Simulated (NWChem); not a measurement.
**NBrO (nitrosyl bromide): levels of theory compared**

Wanted: a comparison of 6 runs (B3LYP/def2-TZVP, PBE0/def2-TZVP, B3LYP/6-31G*, M06-2X/def2-TZVP, CCSD(T)/def2-TZVP) of NBrO (nitrosyl bromide). 

Program for the calculation: NWChem 7.3.0.

3 further runs of the same task are left out: 1 that didn't finish, 2 set aside as unsound or not needed. Runs told in other sessions of the task aren't counted.

## 1. The system as given

The species is NBrO (3 atoms), meant as a singlet with charge 0. As SMILES, `O=NBr`. Geometry: relaxed at PBE0-D4/def2-TZVP.

Bond lengths: O1–N2 1.126 Å, N2–Br3 2.117 Å. Angles: O1–N2–Br3 114.9°.

## 2. Energy and forces at B3LYP/def2-TZVP (run 1)

The input, calc.nw:

```
start calc
title "BrNO gradient"
memory 2200 mb

geometry units angstrom noautosym nocenter noautoz
 O      0.941780    -0.646800     0.448530
 N     -0.044940    -0.636480    -0.092930
 Br    -0.896840     1.283280    -0.355590
end

basis spherical bse
 * library def2-TZVP
end

dft
 xc b3lyp
 grid fine
 convergence energy 1e-08
 maxiter 100
 mulliken
 print low
end

task dft gradient
```

Run with:

```
nwchem calc.nw > calc.out
```

What it wrote:

```text
[...]
 d= 0,ls=0.0,diis     1  -2703.9708201422 -2.84D+03  2.29D-02  1.80D+00     6.7
[...]
 d= 0,ls=0.5,diis    35  -2704.1378489134 -6.48D-09  6.93D-07  2.09D-08   175.3
         Total DFT energy =    -2704.137848917082
      One electron energy =    -4039.539144763835
           Coulomb energy =     1301.297009745669
    Exchange-Corr. energy =     -106.691509617471
 Nuclear repulsion energy =      140.795795718556
[...]
      Total Density - Mulliken Population Analysis
     ---------------------------------------------
    Atom       Charge   Shell Charges
 -----------   ------   -------------------------------------------------------
    1 O    8     7.99   0.79  1.18  0.63  0.95  0.32  1.87  1.69  0.51  0.01  0.04  0.00
    2 N    7     6.82   0.82  1.15  0.68  0.85  0.32  1.34  1.21  0.35  0.02  0.09  0.01
    3 Br  35    35.18   2.00  2.01  1.16  0.78  1.09  0.95  6.00  5.92  1.35  2.58  1.32  8.95  1.02  0.03  0.03  0.00
[...]
                         DFT ENERGY GRADIENTS
    atom               coordinates                        gradient
                 x          y          z           x          y          z
   1 O       1.779706  -1.222275   0.847599   -0.011565   0.001420  -0.006207
   2 N      -0.084924  -1.202773  -0.175612    0.008330   0.004369   0.005048
   3 Br     -1.694782   2.425048  -0.671968    0.003236  -0.005789   0.001159
 Task  times  cpu:      211.3s     wall:      211.3s
 Total times  cpu:      211.3s     wall:      211.3s
```

Run time: 3.5 min. Hardware: 1 thread of Intel Xeon Platinum 8259CL at 2.50GHz (Skylake/Cascade Lake), shared host; peak memory 0.13 GiB.

## 3. Energy and gradient at PBE0/def2-TZVP (run 2)

The input, brno.xyz:

```xyz
3
BrNO PBE0
O      0.941780    -0.646800     0.448530
N     -0.044940    -0.636480    -0.092930
Br    -0.896840     1.283280    -0.355590
```

The input, run.py:

```python
from ase.io import read
from ase.calculators.nwchem import NWChem

atoms = read('brno.xyz')

calc = NWChem(
    label='brno',
    theory='dft',
    memory='2200 mb',
    basis='def2-TZVP',
    basispar='spherical bse',
    dft={'xc': 'pbe0', 'mult': '1', 'grid': 'fine', 'convergence': 'energy 1e-08', 'iterations': '100', 'mulliken': None, 'print': 'low'},
)
atoms.calc = calc

forces = atoms.get_forces()
print(f"energy = {atoms.get_potential_energy():.6f} eV")
print("forces (eV/A):")
for s, f in zip(atoms.symbols, forces):
    print(f"{s:2s} {f[0]:10.5f} {f[1]:10.5f} {f[2]:10.5f}")
```

Run with:

```
export ASE_NWCHEM_COMMAND="nwchem PREFIX.nwi > PREFIX.nwo"
python run.py
```

What it wrote:

```text
energy = -73570.608889 eV
forces (eV/A):
O     0.00118   -0.00201    0.00041
N     0.00129   -0.00129    0.00057
Br   -0.00247    0.00329   -0.00103
```

The calculator wrote brno.nwi:

```
title "brno"

permanent_dir brno

scratch_dir brno

start brno

geometry units angstrom nocenter noautosym noautoz
  O  9.4177999999999995e-01 -6.4680000000000004e-01 4.4852999999999998e-01
  N  -4.4940000000000001e-02 -6.3648000000000005e-01 -9.2929999999999999e-02
  Br -8.9683999999999997e-01 1.2832800000000000e+00 -3.5559000000000002e-01
end

memory 2200 mb

basis spherical bse noprint
   * library def2-TZVP
end

dft
  xc pbe0
  mult 1
  grid fine
  convergence energy 1e-08
  iterations 100
  mulliken
  print low
end

task dft gradient
```

brno.nwo:

```text
Northwest Computational Chemistry Package (NWChem) 7.3.0
             --------------------------------------------------------

           Job information
           ---------------

    nwchem branch   = 7.3.0
    use scalapack   = T
    input           = brno.nwi
    prefix          = brno.
    data base       = brno/brno.db
    status          = startup
    nproc           =        1

           Memory information
           ------------------

    heap     =     72089598 doubles =      550.0 Mbytes
    stack    =     72089595 doubles =      550.0 Mbytes
    global   =    144179200 doubles =     1100.0 Mbytes (distinct from heap & stack)
    total    =    288358393 doubles =     2200.0 Mbytes
    verify   = yes
    hardfail = no

           Directory information
           ---------------------

  0 permanent = brno
  0 scratch   = brno

                                NWChem Input Module
                                -------------------

                                       brno
                                       ----

[... 23 lines left out ...]
            Nuclear Dipole moment (a.u.)
[... 46 lines left out ...]
   convergence    iter        energy       DeltaE   RMS-Dens  Diis-err    time
[... 13 lines left out ...]
         Total DFT energy =    -2703.670030722948
      One electron energy =    -4039.715154813370
           Coulomb energy =     1301.481937918910
    Exchange-Corr. energy =     -106.232609547044
 Nuclear repulsion energy =      140.795795718556
[... 15 lines left out ...]
     -------------------------------------------
      Total Density - Lowdin Population Analysis
     -------------------------------------------

    Atom       Charge   Shell Charges
 -----------   ------   -------------------------------------------------------
    1 O    8     7.81   0.88  1.09  0.55  0.61  0.36  1.70  1.76  0.73  0.01  0.12  0.01
    2 N    7     7.12   0.90  1.07  0.56  0.58  0.35  1.19  1.36  0.69  0.03  0.35  0.05
    3 Br  35    35.06   2.00  2.00  1.15  0.83  0.89  0.99  5.98  5.65  1.63  2.43  1.43  8.54  1.23  0.23  0.09  0.01

                         DFT ENERGY GRADIENTS

    atom               coordinates                        gradient
                 x          y          z           x          y          z
   1 O       1.779706  -1.222275   0.847599   -0.000023   0.000039  -0.000008
   2 N      -0.084924  -1.202773  -0.175612   -0.000025   0.000025  -0.000011
   3 Br     -1.694782   2.425048  -0.671968    0.000048  -0.000064   0.000020

 Task  times  cpu:       89.7s     wall:       89.7s
 Total times  cpu:       89.7s     wall:       89.7s
```

Run time: 91 s. Hardware: 1 thread of Intel Xeon Platinum 8259CL at 2.50GHz (Skylake/Cascade Lake), shared host; peak memory 0.13 GiB.

Runs 3 to 5 aren't shown in full; the table further down has their settings and results.

## 4. A single-point energy at CCSD(T)/def2-TZVP (run 6)

The input, brno.nw:

```
start brno
memory 2200 mb
charge 0

geometry units angstroms noautosym nocenter noautoz
   O     0.941780   -0.646800    0.448530
   N    -0.044940   -0.636480   -0.092930
   Br   -0.896840    1.283280   -0.355590
end

basis spherical bse
   * library def2-TZVP
end

scf
   singlet
   rhf
   thresh 1e-08
   maxiter 80
end

ccsd
   freeze core 11
   maxiter 60
end

task ccsd(t) energy
```

Run with:

```
nwchem brno.nw > brno.out
```

What it wrote:

```text
[...]
  functions       =   110
[...]
  wavefunction    = RHF
[...]
         Total SCF energy =  -2701.677243704315
      One-electron energy =  -4039.903181088477
      Two-electron energy =   1197.430141665606
 Nuclear repulsion energy =    140.795795718556
        Time for solution =    120.1s
[...]
 Total MP2 energy:          -2702.394063683248078
[...]
             energy      energy      error      ampl     ampl      Block
                                                time     time      time
[...]
 Total CCSD energy:          -2702.390407388366384
[...]
 Total CCSD+T(CCSD) energy:          -2702.429612866322259
[...]
 Total CCSD(T) energy:               -2702.426959521519166
[...]
```

It took 17 min on 1 thread of Intel Xeon Platinum 8259CL at 2.50GHz (Skylake/Cascade Lake), shared host; peak memory 0.46 GiB.

## 5. All runs side by side

```csv
run,level,integration grid,Cartesian functions,energy (Eh),largest force (eV/Å),wall time
1,B3LYP/def2-TZVP,fine,no,-2704.137849,0.679,3.5 min
2,PBE0/def2-TZVP,fine,no,-2703.670031,0.004,91 s
3,B3LYP/6-31G* (spherical functions),xfine,no,-2703.766553,2.295,81 s
4,B3LYP/6-31G* (Cartesian functions),xfine,yes,-2703.778038,2.353,72 s
5,M06-2X/def2-TZVP,fine,no,-2704.086370,0.561,1.9 min
6,CCSD(T)/def2-TZVP,–,no,-2702.426960,–,17 min
```

## 6. Results

| quantity | value |
| --- | --- |
| run 6: total energy | -2702.42696 Eh |
| run 6: HOMO energy (Hartree–Fock orbitals) | -10.90 eV |
| run 6: LUMO energy (Hartree–Fock orbitals) | 1.09 eV |
| run 6: HOMO–LUMO gap (Hartree–Fock orbitals) | 11.99 eV |
| run 6: correlation energy (11 core orbitals frozen) | -749.7 mEh |
| run 6: (T) correction | -36.55 mEh |

Over runs 3, 4, 5 the dipole moment (its size) runs from 1.98 D (B3LYP/6-31G*) to 2.04 D (M06-2X/def2-TZVP). The two ends differ in method and basis. Totals of different functionals can't be ranked against each other. All runs together took 27 min, the longest 17 min.
